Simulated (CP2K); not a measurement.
# CH6NPSi (SMILES C1NP[SiH2]1) at 3 levels

We compute a comparison of 3 runs (B3LYP/6-31G*, PBE0/TZV2P-MOLOPT-PBE0-GTH, revPBE-D3(BJ)/TZV2P-MOLOPT-PBE-GTH) of CH6NPSi. 

Program for the calculation: CP2K 2026.2.

1 further run of the same task is left out (set aside as unsound or not needed). Runs told in other sessions of the task aren't counted.

### 1 The structure to begin with

CH6NPSi: 10 atoms, total charge 0, spin state singlet. As SMILES, `C1NP[SiH2]1`. The shape is that of a PBE0-D4/def2-TZVP optimisation.

Bond lengths: C1–N2 1.466 Å, N2–P3 1.737 Å, C1–Si4 1.900 Å, P3–Si4 2.263 Å, C1–H5 1.094 Å, C1–H6 1.100 Å, N2–H7 1.012 Å, P3–H8 1.446 Å, Si4–H9 1.486 Å, Si4–H10 1.487 Å. Some angles: C1–N2–P3 108.8°, N2–C1–Si4 91.6°, N2–P3–Si4 73.5°, C1–Si4–P3 77.1°, C1–N2–H7 117.6°, P3–N2–H7 119.0°, N2–C1–H5 113.0°, N2–C1–H6 113.4°, Si4–C1–H5 118.7°, Si4–C1–H6 110.6°.

### 2 The energy at B3LYP/6-31G(d) (spherical functions) (run 1)

Input file mol.inp:

```
&GLOBAL
  PROJECT mol
  RUN_TYPE ENERGY
  PRINT_LEVEL MEDIUM
&END
&FORCE_EVAL
  METHOD Quickstep
  &DFT
    BASIS_SET_FILE_NAME ./6_31gs.basis
    POTENTIAL_FILE_NAME POTENTIAL
    CHARGE 0
    MULTIPLICITY 1
    &QS
      METHOD GAPW
      EPS_DEFAULT 1.0E-10
    &END
    &MGRID
      CUTOFF 280
      REL_CUTOFF 50
      NGRIDS 4
    &END
    &POISSON
      PERIODIC NONE
      POISSON_SOLVER MULTIPOLE
    &END
    # SCF settings
    &SCF
      SCF_GUESS ATOMIC
      EPS_SCF 1.0E-07
      MAX_SCF 150
      ADDED_MOS 5
      &DIAGONALIZATION
        ALGORITHM STANDARD
      &END
      &MIXING
        METHOD DIRECT_P_MIXING
        ALPHA 0.4
      &END
    &END
    # exchange and correlation
    &XC
      &XC_FUNCTIONAL
        &HYB_GGA_XC_B3LYP
        &END
      &END
      # exact exchange
      &HF
        FRACTION 0.2
        &SCREENING
          EPS_SCHWARZ 1.0E-10
          SCREEN_ON_INITIAL_P F
        &END
        &INTERACTION_POTENTIAL
          POTENTIAL_TYPE COULOMB
        &END
        &MEMORY
          MAX_MEMORY 1050
        &END
      &END
    &END
    # extra output
    &PRINT
      &MOMENTS
        PERIODIC F
        REFERENCE COM
        MAX_MOMENT 1
      &END
      &MO ON
        ENERGIES T
        OCCUPATION_NUMBERS T
        NDIGITS 6
        &EACH
          QS_SCF 0
        &END
        ADD_LAST NUMERIC
      &END
      &LOWDIN ON
      &END
      &HIRSHFELD OFF
      &END
    &END
  &END
  # structure
  &SUBSYS
    # vacuum box
    &CELL
      ABC [angstrom] 10 10.6 10.5
      PERIODIC NONE
    &END
    &COORD
      C     -0.518900     0.753700    -0.280300
      N      0.388700     0.867200     0.865200
      P      0.973900    -0.716000     1.275900
      Si     0.382300    -0.797300    -0.907400
      H     -0.525900     1.647300    -0.910700
      H     -1.554200     0.512400     0.003600
      H      0.126500     1.500500     1.609100
      H     -0.253100    -1.393600     1.631500
      H      1.493100    -0.499900    -1.848100
      H     -0.429200    -1.925500    -1.435800
    &END
    &TOPOLOGY
      &CENTER_COORDINATES
      &END
    &END
    &KIND C
      BASIS_SET 6-31Gs
      POTENTIAL ALL
      LEBEDEV_GRID 194
      RADIAL_GRID 100
    &END
    &KIND N
      BASIS_SET 6-31Gs
      POTENTIAL ALL
      LEBEDEV_GRID 194
      RADIAL_GRID 100
    &END
    &KIND P
      BASIS_SET 6-31Gs
      POTENTIAL ALL
      LEBEDEV_GRID 194
      RADIAL_GRID 100
    &END
    &KIND Si
      BASIS_SET 6-31Gs
      POTENTIAL ALL
      LEBEDEV_GRID 194
      RADIAL_GRID 100
    &END
    &KIND H
      BASIS_SET 6-31Gs
      POTENTIAL ALL
      LEBEDEV_GRID 194
      RADIAL_GRID 100
    &END
  &END
&END
```

On the command line:

```sh
$ OMP_NUM_THREADS=1 cp2k.psmp -i mol.inp -o mol.out
```

The program printed:

```text
CP2K| version string:                                       CP2K version 2026.2
[...]
 GLOBAL| Method name                                                        CP2K
[...]
 GLOBAL| Run type                                                         ENERGY
[...]
 DFT| Spin restricted Kohn-Sham (RKS) calculation                            RKS
 DFT| Multiplicity                                                             1
[...]
 DFT| Charge                                                                   0
[...]
 FUNCTIONAL| HYB_GGA_XC_B3LYP:
[...]
 QS| Method:                                                                GAPW
[...]
 QS| Density cutoff [a.u.]:                                                140.0
[...]
 QS| Relative density cutoff [a.u.]:                                        25.0
[...]
                             - Atoms:                                         10
[...]
                             - Spherical basis functions:                     76
[...]
 Number of electrons:                                                         48
[...]
     1 P_Mix/Diag. 0.40E+00    7.8     0.48022527      -728.0075796765 -7.28E+02
[...]
    15 DIIS/Diag.  0.17E-06    1.7     0.00000009      -727.2721091184 -7.96E-13
  *** SCF run converged in    15 steps ***
[...]
  Overlap energy of the core charge distribution:               0.00000180370039
  Self energy of the core charge distribution:               -358.64331424186014
  Core Hamiltonian energy:                                   -366.99812421365516
  Hartree energy:                                             106.00122293187472
  Exchange-correlation energy:                                -15.37335580664630
  Hartree-Fock Exchange energy:                               -11.39388999758082
[...]
  Dipole moment [Debye]
    X= -0.1662366E+01 Y=  0.5257902E+00 Z= -0.5258785E+00  Total=      1.8211159
 ENERGY| Total FORCE_EVAL ( QS ) energy [hartree]           -727.272109118357321
[...]
```

It took 34 s on 1 thread of Intel Xeon 6975P-C (Granite Rapids), shared host; peak memory 0.71 GiB.

### 3 A single-point energy at PBE0/TZV2P-MOLOPT-PBE0-GTH (core potential) (run 2)

Input file mol.inp:

```
&global
  project mol
  run_type ENERGY
  print_level MEDIUM
&end

&force_eval
  method Quickstep
  &dft
    basis_set_file_name BASIS_MOLOPT_UZH
    basis_set_file_name BASIS_ADMM_UZH
    potential_file_name POTENTIAL_UZH
    &qs
      method GPW
      eps_default 1.0E-10
    &end
    &mgrid
      cutoff 400
      rel_cutoff 50
      ngrids 4
    &end
    &poisson
      periodic NONE
      poisson_solver MULTIPOLE
    &end
    &scf
      scf_guess ATOMIC
      eps_scf 1.0E-06
      max_scf 150
      added_mos 3
      &diagonalization
        algorithm STANDARD
      &end
      &mixing
        method DIRECT_P_MIXING
        alpha 0.4
      &end
    &end
    &xc
      &xc_functional
        &pbe
          scale_x 0.75
          scale_c 1.0
        &end
      &end
      &hf
        fraction 0.25
        &screening
          eps_schwarz 1.0E-09
        &end
        &memory
          max_memory 1050
        &end
      &end
    &end
    &auxiliary_density_matrix_method
      admm_type ADMMS
      exch_correction_func PBEX
    &end
    &print
      &moments
        periodic F
        reference COM
        max_moment 1
      &end
      &mo ON
        energies T
        occupation_numbers T
        ndigits 6
        &each
          qs_scf 0
        &end
        add_last NUMERIC
      &end
      &hirshfeld OFF
      &end
    &end
  &end
  &subsys
    &cell
      abc 10 10.6 10.5
      periodic NONE
    &end
    &coord
      UNIT bohr
      C     -0.9805789     1.4242866    -0.5296902
      N      0.7345365     1.6387705     1.6349910
      P      1.8404043    -1.3530439     2.4111016
      Si     0.7224423    -1.5066786    -1.7147375
      H     -0.9938070     3.1129458    -1.7209736
      H     -2.9370123     0.9682957     0.0068030
      H      0.2390504     2.8355341     3.0407583
      H     -0.4782897    -2.6335223     3.0830882
      H      2.8215501    -0.9446741    -3.4924029
      H     -0.8110705    -3.6386677    -2.7132688
    &end
    &topology
      &center_coordinates
      &end
    &end
    &kind C
      basis_set ORB TZV2P-MOLOPT-PBE0-GTH-q4
      basis_set AUX_FIT admm-tzp-q4
      potential GTH-PBE0-q4
    &end
    &kind N
      basis_set ORB TZV2P-MOLOPT-PBE0-GTH-q5
      basis_set AUX_FIT admm-tzp-q5
      potential GTH-PBE0-q5
    &end
    &kind P
      basis_set ORB TZV2P-MOLOPT-PBE0-GTH-q5
      basis_set AUX_FIT admm-tzp-q5
      potential GTH-PBE0-q5
    &end
    &kind Si
      basis_set ORB TZV2P-MOLOPT-PBE0-GTH-q4
      basis_set AUX_FIT admm-tzp-q4
      potential GTH-PBE0-q4
    &end
    &kind H
      basis_set ORB TZV2P-MOLOPT-PBE0-GTH-q1
      basis_set AUX_FIT admm-tzp-q1
      potential GTH-PBE0-q1
    &end
  &end
&end
```

On the command line:

```sh
$ OMP_NUM_THREADS=1 cp2k.psmp -i mol.inp > mol.out 2>&1
```

The program printed:

```text
CP2K| version string:                                       CP2K version 2026.2
[...]
 GLOBAL| Method name                                                        CP2K
[...]
 GLOBAL| Run type                                                         ENERGY
[...]
 DFT| Spin restricted Kohn-Sham (RKS) calculation                            RKS
 DFT| Multiplicity                                                             1
[...]
 DFT| Charge                                                                   0
[...]
 FUNCTIONAL| PBE:
 QS| Method:                                                                 GPW
[...]
 QS| Density cutoff [a.u.]:                                                200.0
[...]
 QS| Relative density cutoff [a.u.]:                                        25.0
[...]
                             - Atoms:                                         10
[...]
                             - Spherical basis functions:                    200
[...]
 Number of electrons:                                                         24
[...]
     1 P_Mix/Diag. 0.40E+00    4.8     1.61329724       -27.0624653818 -2.71E+01
[...]
    15 DIIS/Diag.  0.89E-06    2.8     0.00000074       -29.6816929703 -4.76E-12
  *** SCF run converged in    15 steps ***
[...]
  Overlap energy of the core charge distribution:               0.00000072457014
  Self energy of the core charge distribution:                -73.78857189233349
  Core Hamiltonian energy:                                     20.25311674314808
  Hartree energy:                                              33.16875712647408
  Exchange-correlation energy:                                 -7.18674540725410
  Hartree-Fock Exchange energy:                                -2.12825026491051
  Total energy:                                               -29.68169297030581
[...]
  Dipole moment [Debye]
    X= -0.1636582E+01 Y=  0.5278666E+00 Z= -0.4529535E+00  Total=      1.7782603
 ENERGY| Total FORCE_EVAL ( QS ) energy [hartree]            -29.681692970305811
[...]
```

Run time: 46 s. Hardware: 1 thread of Intel Xeon 6975P-C (Granite Rapids), shared host; peak memory 1.1 GiB.

### 4 The energy at revPBE-D3(BJ)/TZV2P-MOLOPT-PBE-GTH (core potential) (run 3)

Input file qs.inp:

```
&FORCE_EVAL
    METHOD QUICKSTEP
    &DFT
        BASIS_SET_FILE_NAME BASIS_MOLOPT_UZH
        POTENTIAL_FILE_NAME POTENTIAL_UZH
        CHARGE 0
        MULTIPLICITY 1
        &QS
            METHOD GPW
            EPS_DEFAULT 1.0E-10
        &END QS
        &MGRID
            CUTOFF 400
            REL_CUTOFF 50
            NGRIDS 4
        &END MGRID
        &POISSON
            PERIODIC NONE
            POISSON_SOLVER MULTIPOLE
        &END POISSON
        &SCF
            SCF_GUESS ATOMIC
            EPS_SCF 1.0E-06
            MAX_SCF 50
            &OT ON
                MINIMIZER CG
                PRECONDITIONER FULL_ALL
            &END OT
            &OUTER_SCF
                EPS_SCF 1.0E-06
                MAX_SCF 8
            &END OUTER_SCF
        &END SCF
        &XC
            &XC_FUNCTIONAL
                &PBE
                    PARAMETRIZATION REVPBE
                &END PBE
            &END XC_FUNCTIONAL
            &VDW_POTENTIAL
                POTENTIAL_TYPE PAIR_POTENTIAL
                &PAIR_POTENTIAL
                    TYPE DFTD3(BJ)
                    PARAMETER_FILE_NAME dftd3.dat
                    REFERENCE_FUNCTIONAL revPBE
                    R_CUTOFF 15
                &END PAIR_POTENTIAL
            &END VDW_POTENTIAL
        &END XC
        &PRINT
            &MOMENTS
                PERIODIC F
                REFERENCE COM
                MAX_MOMENT 1
            &END MOMENTS
            &MO_CUBES
                NLUMO 5
                NHOMO -1
                WRITE_CUBE F
            &END MO_CUBES
            &HIRSHFELD OFF
            &END HIRSHFELD
        &END PRINT
    &END DFT
    &SUBSYS
        &CELL
            ABC [angstrom] 10 10.6 10.5
            PERIODIC NONE
        &END CELL
        &COORD
            UNIT bohr
            C     -0.9805789     1.4242866    -0.5296902
            N      0.7345365     1.6387705     1.6349910
            P      1.8404043    -1.3530439     2.4111016
            Si     0.7224423    -1.5066786    -1.7147375
            H     -0.9938070     3.1129458    -1.7209736
            H     -2.9370123     0.9682957     0.0068030
            H      0.2390504     2.8355341     3.0407583
            H     -0.4782897    -2.6335223     3.0830882
            H      2.8215501    -0.9446741    -3.4924029
            H     -0.8110705    -3.6386677    -2.7132688
        &END COORD
        &TOPOLOGY
            &CENTER_COORDINATES
            &END CENTER_COORDINATES
        &END TOPOLOGY
        &KIND C
            BASIS_SET TZV2P-MOLOPT-PBE-GTH-q4
            POTENTIAL GTH-PBE-q4
        &END KIND
        &KIND N
            BASIS_SET TZV2P-MOLOPT-PBE-GTH-q5
            POTENTIAL GTH-PBE-q5
        &END KIND
        &KIND P
            BASIS_SET TZV2P-MOLOPT-PBE-GTH-q5
            POTENTIAL GTH-PBE-q5
        &END KIND
        &KIND Si
            BASIS_SET TZV2P-MOLOPT-PBE-GTH-q4
            POTENTIAL GTH-PBE-q4
        &END KIND
        &KIND H
            BASIS_SET TZV2P-MOLOPT-PBE-GTH-q1
            POTENTIAL GTH-PBE-q1
        &END KIND
    &END SUBSYS
&END FORCE_EVAL

&GLOBAL
    PROJECT qs
    RUN_TYPE ENERGY
    PRINT_LEVEL MEDIUM
&END GLOBAL
```

On the command line:

```sh
$ OMP_NUM_THREADS=1 cp2k.psmp qs.inp > qs.out
```

The program printed:

```text
CP2K| version string:                                       CP2K version 2026.2
[...]
 GLOBAL| Method name                                                        CP2K
[...]
 GLOBAL| Run type                                                         ENERGY
[...]
 DFT| Spin restricted Kohn-Sham (RKS) calculation                            RKS
 DFT| Multiplicity                                                             1
[...]
 DFT| Charge                                                                   0
[...]
 FUNCTIONAL| PBE:
[...]
 QS| Method:                                                                 GPW
[...]
 QS| Density cutoff [a.u.]:                                                200.0
[...]
 QS| Relative density cutoff [a.u.]:                                        25.0
[...]
                             - Atoms:                                         10
[...]
                             - Spherical basis functions:                    200
[...]
 Number of electrons:                                                         24
[...]
     1 OT CG       0.15E+00    1.3     0.11642442       -27.4066956823 -2.74E+01
[...]
    21 OT CG       0.91E-01    1.4     0.00000063       -29.7349530746 -1.57E-10
  *** SCF run converged in    21 steps ***
[...]
  Overlap energy of the core charge distribution:               0.00000067266890
  Self energy of the core charge distribution:                -73.27147313979802
  Core Hamiltonian energy:                                     20.34977295173990
  Hartree energy:                                              32.58830133229539
  Exchange-correlation energy:                                 -9.37832655516642
  Dispersion energy:                                           -0.02322833637498
  Total energy:                                               -29.73495307463524
[...]
  Dipole moment [Debye]
    X= -0.1544680E+01 Y=  0.6580541E+00 Z= -0.4087484E+00  Total=      1.7280472
[...]
 WARNING : did not converge in ot_eigensolver
 number of iterations          299  exceeded maximum
 current gradient / target gradient   5.6762804583242665E-004  /    1.0000000000000001E-005
[...]
 HOMO - LUMO gap [eV] :    4.268690
 ENERGY| Total FORCE_EVAL ( QS ) energy [hartree]            -29.734953074635243
[...]
```

Wall time 50 s (1 thread of Intel Xeon 6975P-C (Granite Rapids), shared host); peak memory 0.91 GiB.

### 5 The series

```
run                                                level  core potential  scheme  energy (Eh)  dipole moment (D)  HOMO energy (eV)  LUMO energy (eV)  wall time
  1                   B3LYP/6-31G* (spherical functions)            none    GAPW  -727.272109               1.82             -6.18             -0.29       34 s
  2          PBE0/TZV2P-MOLOPT-PBE0-GTH (core potential)        GTH-PBE0     GPW   -29.681693               1.78             -6.63             -0.23       46 s
  3  revPBE-D3(BJ)/TZV2P-MOLOPT-PBE-GTH (core potential)         GTH-PBE     GPW   -29.734953               1.73             -5.39             -1.12       50 s
```

### 6 Results

```
                quantity          value
     run 3: total energy   -29.73495 Eh
    run 3: dipole moment         1.73 D
      run 3: HOMO energy       -5.39 eV
      run 3: LUMO energy       -1.12 eV
    run 3: HOMO–LUMO gap        4.27 eV
run 3: dispersion energy  -60.99 kJ/mol
```

In words: The dipole moment (its size) runs from 1.73 D (revPBE-D3(BJ)/TZV2P-MOLOPT-PBE-GTH) to 1.82 D (B3LYP/6-31G*). The two ends differ in method and basis and core potential. The HOMO–LUMO gap runs from 4.27 eV (revPBE-D3(BJ)/TZV2P-MOLOPT-PBE-GTH) to 6.40 eV (PBE0/TZV2P-MOLOPT-PBE0-GTH). Totals of different functionals can't be ranked against each other. Some runs of one species differ in core potentials or relativity; totals across that change don't compare. All runs together took 2.2 min, the longest 50 s.
